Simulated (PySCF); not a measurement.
# C₇H₄FN: runs on many settings, part 2 of 2

PySCF 2.14.0. Atoms count from 0. The steps go on from the part before.

## (6) Indirect couplings: LDA/MINI

What the job is given:

```
{"job": {"kind": "j", "xc": "LDA", "basis": "MINI", "grid": 3}, "charge": 0, "multiplicity": 1}
N      3.643261     0.676400     0.296573
C      2.682241     0.050194     0.314774
C      1.532590    -0.755753     0.349309
C      0.287137    -0.308451     0.100224
C     -0.946341    -1.085358     0.119095
C     -1.967899    -0.264566    -0.183224
C     -1.465311     1.086022    -0.416142
C     -0.134240     1.053790    -0.247378
F      0.722658     2.070796    -0.364119
H      1.703874    -1.796500     0.596437
H     -0.986336    -2.134129     0.342551
H     -3.007285    -0.526497    -0.252044
H     -2.068737     1.934539    -0.673785
```

Level: LDA/MINI indirect spin-spin coupling, non-relativistic, gas phase.

The log of the run:

```text
coarse grid: 12232 points
cycle   1  E = -416.7933394011  dE =  1.744e+00  |g| = 5.075e-01  |ddm| = 6.587e+00
cycle   2  E = -416.3335400236  dE =  4.598e-01  |g| = 1.294e+00  |ddm| = 2.485e+00
cycle   3  E = -416.8550208667  dE = -5.215e-01  |g| = 2.662e-01  |ddm| = 1.989e+00
cycle   4  E = -416.8777041772  dE = -2.268e-02  |g| = 4.097e-02  |ddm| = 4.420e-01
cycle   5  E = -416.8770055321  dE =  6.986e-04  |g| = 5.731e-02  |ddm| = 1.792e-01
cycle   6  E = -416.8782777494  dE = -1.272e-03  |g| = 1.108e-02  |ddm| = 1.254e-01
cycle   7  E = -416.8783210544  dE = -4.331e-05  |g| = 2.453e-03  |ddm| = 1.976e-02
cycle   8  E = -416.8783224185  dE = -1.364e-06  |g| = 1.514e-03  |ddm| = 7.377e-03
final grid: 166224 points
cycle   9  E = -416.9224282156  dE =  1.631e-06  |g| = 4.398e-03  |ddm| = 1.538e-02
cycle  10  E = -416.9223613548  dE =  6.686e-05  |g| = 1.346e-02  |ddm| = 3.302e-02
cycle  11  E = -416.9224358200  dE = -7.447e-05  |g| = 1.157e-03  |ddm| = 2.530e-02
cycle  12  E = -416.9224362080  dE = -3.880e-07  |g| = 3.812e-04  |ddm| = 2.075e-03
cycle  13  E = -416.9224362546  dE = -4.655e-08  |g| = 1.423e-04  |ddm| = 8.404e-04
cycle  14  E = -416.9224362620  dE = -7.431e-09  |g| = 4.536e-05  |ddm| = 3.813e-04
cycle  15  E = -416.9224362627  dE = -7.230e-10  |g| = 1.320e-05  |ddm| = 1.005e-04
converged SCF energy = -416.9224362627

Indirect spin-spin couplings (Hz)
  i      j    bonds     total        FC       PSO       DSO        SD
  0 N    8 F    5     -5.453    -0.111    -3.137    -0.020    -2.185
  0 N    9 H    3     -0.245    -0.428     0.003     0.181         -
  0 N   10 H    5      0.158    -0.016     0.077     0.097         -
  0 N   11 H    6      0.161     0.050     0.016     0.095         -
  1 C    8 F    4     -1.315    -0.651    -0.461     0.253    -0.456
  1 C    9 H    2     -2.557    -2.235    -0.248    -0.074         -
  1 C   10 H    4     -0.362    -0.284     0.091    -0.170         -
  1 C   11 H    5      0.379     0.553     0.058    -0.232         -
  2 C    8 F    3      8.745    -0.691     4.225     0.005     5.207
  2 C    9 H    1     84.756    83.469     0.161     1.126         -
  2 C   10 H    3      0.792     0.914    -0.132     0.010         -
  2 C   11 H    4     -0.347    -0.082     0.076    -0.340         -
  2 C   12 H    4     -0.164     0.119     0.086    -0.369         -
  3 C    8 F    2      3.610     0.178     2.064     0.054     1.315
  3 C    9 H    2     -3.552    -1.983    -1.406    -0.163         -
  3 C   10 H    2      0.229     0.843    -0.460    -0.154         -
  3 C   11 H    3      4.019     4.463    -0.005    -0.439         -
  3 C   12 H    3      3.268     3.754    -0.047    -0.440         -
  4 C    8 F    3      3.954    -2.009    -5.394    -0.306    11.664
  4 C    9 H    3      2.224     2.205    -0.082     0.101         -
  4 C   10 H    1     94.751    93.510     0.077     1.163         -
  4 C   11 H    2     -1.957    -0.129    -1.422    -0.406         -
  4 C   12 H    3      2.369     2.967    -0.082    -0.516         -
  5 C    8 F    3    -16.368    -6.014    -1.544    -0.320    -8.490
  5 C    9 H    4     -0.777    -0.580     0.076    -0.273         -
  5 C   10 H    2     -2.206    -0.333    -1.452    -0.422         -
  5 C   11 H    1     90.895    89.944    -0.125     1.077         -
  5 C   12 H    2     -0.998    -0.313    -0.414    -0.272         -
  6 C    8 F    2     -7.440     4.274   -31.285    -0.123    19.693
  6 C    9 H    4     -0.283     0.008     0.050    -0.341         -
  6 C   10 H    3      3.130     3.713    -0.079    -0.504         -
  6 C   11 H    2     -0.236     0.399    -0.394    -0.241         -
  6 C   12 H    1     91.780    90.487     0.120     1.173         -
  7 C    8 F    1   -392.792  -336.710   -43.551     1.357   -13.888
  7 C    9 H    3      3.589     3.824     0.094    -0.330         -
  7 C   10 H    3      2.084     2.362     0.114    -0.393         -
  7 C   11 H    3      3.248     3.695    -0.023    -0.425         -
  7 C   12 H    2     -2.923    -1.594    -1.090    -0.238         -
  8 F   10 H    4     -2.521    -1.124     0.187    -1.426    -0.158
  8 F   11 H    4     -1.619     0.229    -0.161    -1.398    -0.289
  8 F   12 H    3     -6.891    -1.281    -4.168    -0.362    -1.081
  9 H   10 H    4      0.538    -0.204    -0.289     1.031         -
  9 H   11 H    5     -0.539     0.317     0.187    -1.043         -
  9 H   12 H    5     -0.783     0.351     0.268    -1.402         -
 10 H   11 H    3      1.435     2.529    -0.180    -0.914         -
 10 H   12 H    4     -1.427     0.232     0.298    -1.957         -
 11 H   12 H    3      0.682     1.268     0.040    -0.625         -
```

Wall time 5 s (1 thread of Arm Neoverse V2, shared host); peak memory 0.45 GiB.

A normal end doesn't make this result sound: the state lies near a triplet instability (lowest triplet Hessian root 0.048 Eh), which can inflate the couplings, so they are set aside; the basis MINI is minimal. Its HOMO lies at -7.84 eV, against -6.92 eV in step 2 (PBE0/pcSseg-1), a different level, so the two don't compare directly.

## (7) Run by run: NMR shifts

Shifts (ppm) of some atoms, chosen among heavy atoms and hydrogens apart, with basis size and wall time:

```
          run     C7     C5     C1   H12   H10     N0      F8  functions  time
PBE0/pcSseg-1  167.8  142.7  120.6  5.91  5.58  349.5  -142.0        173  19 s
PBE0/def2-SVP  158.8  135.7  109.6  5.54  5.25  322.2  -120.8        146  23 s
```

## (8) Outcome

What follows sums up all 2 parts.

```
                                quantity                                                value
  13C shifts against TMS (PBE0/pcSseg-1)  167.8, 160.3, 142.7, 120.6, 120.1, 118.2, 110.9 ppm
   1H shifts against TMS (PBE0/pcSseg-1)                           6.48, 5.91, 5.78, 5.58 ppm
  15N shifts against NH3 (PBE0/pcSseg-1)                                            349.5 ppm
19F shifts against CFCl3 (PBE0/pcSseg-1)                                           -142.0 ppm
         lowest singlet (PBE0/def2-SVPD)                          2.47 eV (503 nm), f = 0.002
brightest single state of those computed                          state 2, 4.80 eV, f = 0.555
                          lowest triplet                                              1.62 eV
                range of the shift of N0                                   322.2 to 349.5 ppm
           property runs in this session      5, of which 0 failed and 2 gave unsound results
```

What this shows: Single values in the summary come from the first run of each kind that ended normally (PBE0/pcSseg-1; PBE0/def2-SVPD), which need not be the best level. At PBE0/pcSseg-1: The widest tensor belongs to N0: span 419 ppm, with a paramagnetic part of -421 ppm. The lowest singlet, at 2.47 eV, is HOMO→LUMO 0.99 and is weak; of the 6 states computed, the strongest absorption comes from state 2 at 4.80 eV. The lowest triplet lies 0.84 eV below the lowest singlet (triplets in Tamm-Dancoff, singlets in full TDDFT). Across the 2 runs the shift of N0 moves most, between 322.2 (PBE0/def2-SVP) and 349.5 ppm (PBE0/pcSseg-1).
